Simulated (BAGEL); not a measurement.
**CH8BNSi (SMILES BN(C)[SiH3]), step by step**

Wanted: the energy (HF/def2-SVP), then the energy (NEVPT2(2,2)/def2-SVP) of CH8BNSi. 

The calculation is run with BAGEL 1.2.2.

1 further run of the same task is left out (set aside as unsound or not needed).

## 1. The molecule

The species is CH8BNSi (12 atoms), meant as a singlet with charge 0. As SMILES, `BN(C)[SiH3]`. One bond was lengthened or shortened from a relaxed shape.

Bond lengths: B1–N2 1.396 Å, N2–C3 1.458 Å, N2–Si4 1.751 Å, B1–H5 1.197 Å, B1–H6 1.200 Å, C3–H7 1.090 Å, C3–H8 1.095 Å, C3–H9 1.095 Å, Si4–H10 1.488 Å, Si4–H11 1.257 Å, Si4–H12 1.488 Å. Some angles: B1–N2–C3 121.9°, B1–N2–Si4 122.4°, C3–N2–Si4 115.8°, N2–B1–H5 119.3°, N2–B1–H6 119.3°, N2–C3–H7 109.8°, N2–C3–H8 111.1°, N2–C3–H9 111.1°, N2–Si4–H10 109.3°, N2–Si4–H11 109.3°.

## 2. A single-point energy at HF/def2-SVP (density fitting with svp-jkfit) (run 1)

job.json

```json
{ "bagel" : [

{
  "title" : "molecule",
  "basis" : "svp",
  "df_basis" : "svp-jkfit",
  "geometry" : [
    { "atom" : "B", "xyz" : [     2.09448929,     1.64176382,     2.06180836 ] },
    { "atom" : "N", "xyz" : [     0.54680359,     0.32405779,     0.38146389 ] },
    { "atom" : "C", "xyz" : [    -2.16192983,     0.04853573,     0.80778611 ] },
    { "atom" : "Si", "xyz" : [     1.72240221,    -1.10098468,    -2.36298536 ] },
    { "atom" : "H", "xyz" : [     4.30773653,     1.81278404,     1.62433677 ] },
    { "atom" : "H", "xyz" : [     1.17797212,     2.57755620,     3.91222819 ] },
    { "atom" : "H", "xyz" : [    -2.69256493,     1.00076872,     2.55540483 ] },
    { "atom" : "H", "xyz" : [    -3.24927825,     0.87529091,    -0.74594671 ] },
    { "atom" : "H", "xyz" : [    -2.69388774,    -1.94512534,     0.95953112 ] },
    { "atom" : "H", "xyz" : [     1.16436609,    -3.85677228,    -2.29344343 ] },
    { "atom" : "H", "xyz" : [     4.06328911,    -0.72414305,    -2.50369814 ] },
    { "atom" : "H", "xyz" : [     0.40885359,    -0.02648640,    -4.60571232 ] }
  ]
},

{ "title" : "hf" },

{ "title" : "print", "file" : "orbitals.molden", "orbitals" : true }

]}
```

Run with:

```sh
$ BAGEL_NUM_THREADS=1 BAGEL job.json > job.out
```

Output:

```text
* using 1 threads per process

  ===============================================================
  ===============================================================

  *** Geometry ***

  { "atom" : "B", "xyz" : [      2.094489,      1.641764,      2.061808 ] },
  { "atom" : "N", "xyz" : [      0.546804,      0.324058,      0.381464 ] },
  { "atom" : "C", "xyz" : [     -2.161930,      0.048536,      0.807786 ] },
  { "atom" : "Si", "xyz" : [      1.722402,     -1.100985,     -2.362985 ] },
  { "atom" : "H", "xyz" : [      4.307737,      1.812784,      1.624337 ] },
  { "atom" : "H", "xyz" : [      1.177972,      2.577556,      3.912228 ] },
  { "atom" : "H", "xyz" : [     -2.692565,      1.000769,      2.555405 ] },
  { "atom" : "H", "xyz" : [     -3.249278,      0.875291,     -0.745947 ] },
  { "atom" : "H", "xyz" : [     -2.693888,     -1.945125,      0.959531 ] },
  { "atom" : "H", "xyz" : [      1.164366,     -3.856772,     -2.293443 ] },
  { "atom" : "H", "xyz" : [      4.063289,     -0.724143,     -2.503698 ] },
  { "atom" : "H", "xyz" : [      0.408854,     -0.026486,     -4.605712 ] },

  Number of auxiliary basis functions:      499

  Since a DF basis is specified, we compute 2- and 3-index integrals:
    o Being stored without compression. Storage requirement is 0.040 GB

  Number of basis functions:      100
  Number of electrons      :       40

    * METHOD: MOLECULE                             0.29

  *** RHF ***

  === Nuclear Repulsion ===
   162.3131150020

      * DIIS with orbital gradients will be used.

  === RHF iteration (svp) ===
      0       -410.27558640          0.01350941           0.07
      1       -410.39074441          0.00779111           0.07
      2       -410.42412784          0.00161646           0.07
      3       -410.42638108          0.00034363           0.07
      4       -410.42646169          0.00005661           0.07
      5       -410.42646480          0.00001395           0.07
      6       -410.42646498          0.00000492           0.07
      7       -410.42646500          0.00000090           0.07
      8       -410.42646501          0.00000027           0.07
      9       -410.42646501          0.00000012           0.07
     10       -410.42646501          0.00000005           0.07
     11       -410.42646501          0.00000001           0.07
     12       -410.42646501          0.00000000           0.07
    * SCF iteration converged.

    * Permanent dipole moment:
           (    0.334749,     0.179819,     0.189264) a.u.

    * METHOD: HF                                   1.17

    * METHOD: PRINT                                0.02

  ===============================================================
```

Run time: 1.6 s. Hardware: 1 thread of Arm Neoverse V1, shared host; peak memory 0.14 GiB.

## 3. The energy at NEVPT2(2,2)/def2-SVP (density fitting with svp-jkfit) (run 2)

input.json

```json
{ "bagel": [

{
  "title": "molecule",
  "basis": "svp",
  "df_basis": "svp-jkfit",
  "angstrom": false,
  "geometry": [
    { "atom": "B", "xyz": [  2.09448929,  1.64176382,  2.06180836 ] },
    { "atom": "N", "xyz": [  0.54680359,  0.32405779,  0.38146389 ] },
    { "atom": "C", "xyz": [ -2.16192983,  0.04853573,  0.80778611 ] },
    { "atom": "Si", "xyz": [  1.72240221, -1.10098468, -2.36298536 ] },
    { "atom": "H", "xyz": [  4.30773653,  1.81278404,  1.62433677 ] },
    { "atom": "H", "xyz": [  1.17797212,  2.57755620,  3.91222819 ] },
    { "atom": "H", "xyz": [ -2.69256493,  1.00076872,  2.55540483 ] },
    { "atom": "H", "xyz": [ -3.24927825,  0.87529091, -0.74594671 ] },
    { "atom": "H", "xyz": [ -2.69388774, -1.94512534,  0.95953112 ] },
    { "atom": "H", "xyz": [  1.16436609, -3.85677228, -2.29344343 ] },
    { "atom": "H", "xyz": [  4.06328911, -0.72414305, -2.50369814 ] },
    { "atom": "H", "xyz": [  0.40885359, -0.02648640, -4.60571232 ] }
  ]
},
{ "title": "hf" },
{ "title": "nevpt2", "nstate": 1, "nact": 2, "nclosed": 19, "active": [16, 23], "maxiter": 200, "natocc": true, "ncore": 8 },
{ "title": "print", "file": "orbitals.molden", "orbitals": true }

]}
```

Run with:

```sh
$ BAGEL_NUM_THREADS=1 BAGEL input.json > input.out
```

Output:

```text
* using 1 threads per process

  ===============================================================
  ===============================================================

  *** Geometry ***

  { "atom" : "B", "xyz" : [      2.094489,      1.641764,      2.061808 ] },
  { "atom" : "N", "xyz" : [      0.546804,      0.324058,      0.381464 ] },
  { "atom" : "C", "xyz" : [     -2.161930,      0.048536,      0.807786 ] },
  { "atom" : "Si", "xyz" : [      1.722402,     -1.100985,     -2.362985 ] },
  { "atom" : "H", "xyz" : [      4.307737,      1.812784,      1.624337 ] },
  { "atom" : "H", "xyz" : [      1.177972,      2.577556,      3.912228 ] },
  { "atom" : "H", "xyz" : [     -2.692565,      1.000769,      2.555405 ] },
  { "atom" : "H", "xyz" : [     -3.249278,      0.875291,     -0.745947 ] },
  { "atom" : "H", "xyz" : [     -2.693888,     -1.945125,      0.959531 ] },
  { "atom" : "H", "xyz" : [      1.164366,     -3.856772,     -2.293443 ] },
  { "atom" : "H", "xyz" : [      4.063289,     -0.724143,     -2.503698 ] },
  { "atom" : "H", "xyz" : [      0.408854,     -0.026486,     -4.605712 ] },

  Number of auxiliary basis functions:      499

  Since a DF basis is specified, we compute 2- and 3-index integrals:
    o Being stored without compression. Storage requirement is 0.040 GB

  Number of basis functions:      100
  Number of electrons      :       40

    * METHOD: MOLECULE                             0.29

  *** RHF ***

  === Nuclear Repulsion ===
   162.3131150020

      * DIIS with orbital gradients will be used.

  === RHF iteration (svp) ===
      0       -410.27558640          0.01350941           0.07
      1       -410.39074441          0.00779111           0.07
      2       -410.42412784          0.00161646           0.07
      3       -410.42638108          0.00034363           0.07
      4       -410.42646169          0.00005661           0.08
      5       -410.42646480          0.00001395           0.07
      6       -410.42646498          0.00000492           0.07
      7       -410.42646500          0.00000090           0.07
      8       -410.42646501          0.00000027           0.07
      9       -410.42646501          0.00000012           0.07
     10       -410.42646501          0.00000005           0.07
     11       -410.42646501          0.00000001           0.07
     12       -410.42646501          0.00000000           0.07
    * SCF iteration converged.

    * Permanent dipole moment:
           (    0.334749,     0.179819,     0.189264) a.u.

    * METHOD: HF                                   1.18

    * freezing 8 orbitals
  ---------------------------
      CASSCF calculation
  ---------------------------

    ==== Active orbitals : =====
         Orbital 16
         Orbital 23
    ============================

    * nstate   :      1
    * nclosed  :     19
    * nact     :      2
    * nvirt    :     79
  === CASSCF iteration (svp) ===

    * Using the second-order algorithm

      0  0      -410.42664768     4.38e-05      0.02

      1  0      -410.42730739     1.23e-04      0.32

      2  0      -410.42905230     2.49e-04      0.35

      3  0      -410.43614567     5.69e-04      0.35

      4  0      -410.43667127     6.49e-05      0.48

      5  0      -410.43667560     7.42e-06      0.53

      6  0      -410.43667564     2.05e-06      0.50

      7  0      -410.43667565     4.90e-07      0.53

      8  0      -410.43667565     1.10e-07      0.52

      9  0      -410.43667565     2.43e-08      0.43

     10  0      -410.43667565     5.30e-09      0.41

    * Second-order optimization converged. *

     guess   0:   closed 1.                   open ..

  === FCI iteration ===

      0  0      -410.42639986     7.01e-02      0.00
      1  0      -410.43667294     8.54e-04      0.00
      2  0 *    -410.43667565     8.92e-16      0.00

     * ci vector, state   0, <S^2> = 0.0000
       2.     0.9973221221
       .2    -0.0731340186

  === DF-NEVPT2 calculation ===

    * 3-index integral transformation done
    * assembly done

      NEVPT2 correlation energy:   -0.4904889423      0.29

          (+0)     -0.4581027976
          (+0)'    -0.0023717558
          (+1)     -0.0041317351
          (+1)'    -0.0000000000
          (+2)     -0.0001140475
          (-1)     -0.0139027666
          (-1)'     0.0000000000
          (-2)     -0.0118658397

      NEVPT2 total energy:       -410.9271645876

    * METHOD: NEVPT2                               5.07

    * METHOD: PRINT                                0.03

  ===============================================================
```

It took 6.9 s on 1 thread of Arm Neoverse V1, shared host; peak memory 0.14 GiB.

## 4. Summary of results

```
                                 quantity          value
         run 1, HF/def2-SVP: total energy  -410.42647 Eh
        run 1, HF/def2-SVP: dipole moment         1.08 D
          run 1, HF/def2-SVP: HOMO energy      -10.96 eV
          run 1, HF/def2-SVP: LUMO energy        3.73 eV
        run 1, HF/def2-SVP: HOMO–LUMO gap       14.69 eV
run 2, NEVPT2(2,2)/def2-SVP: total energy  -410.92716 Eh
```
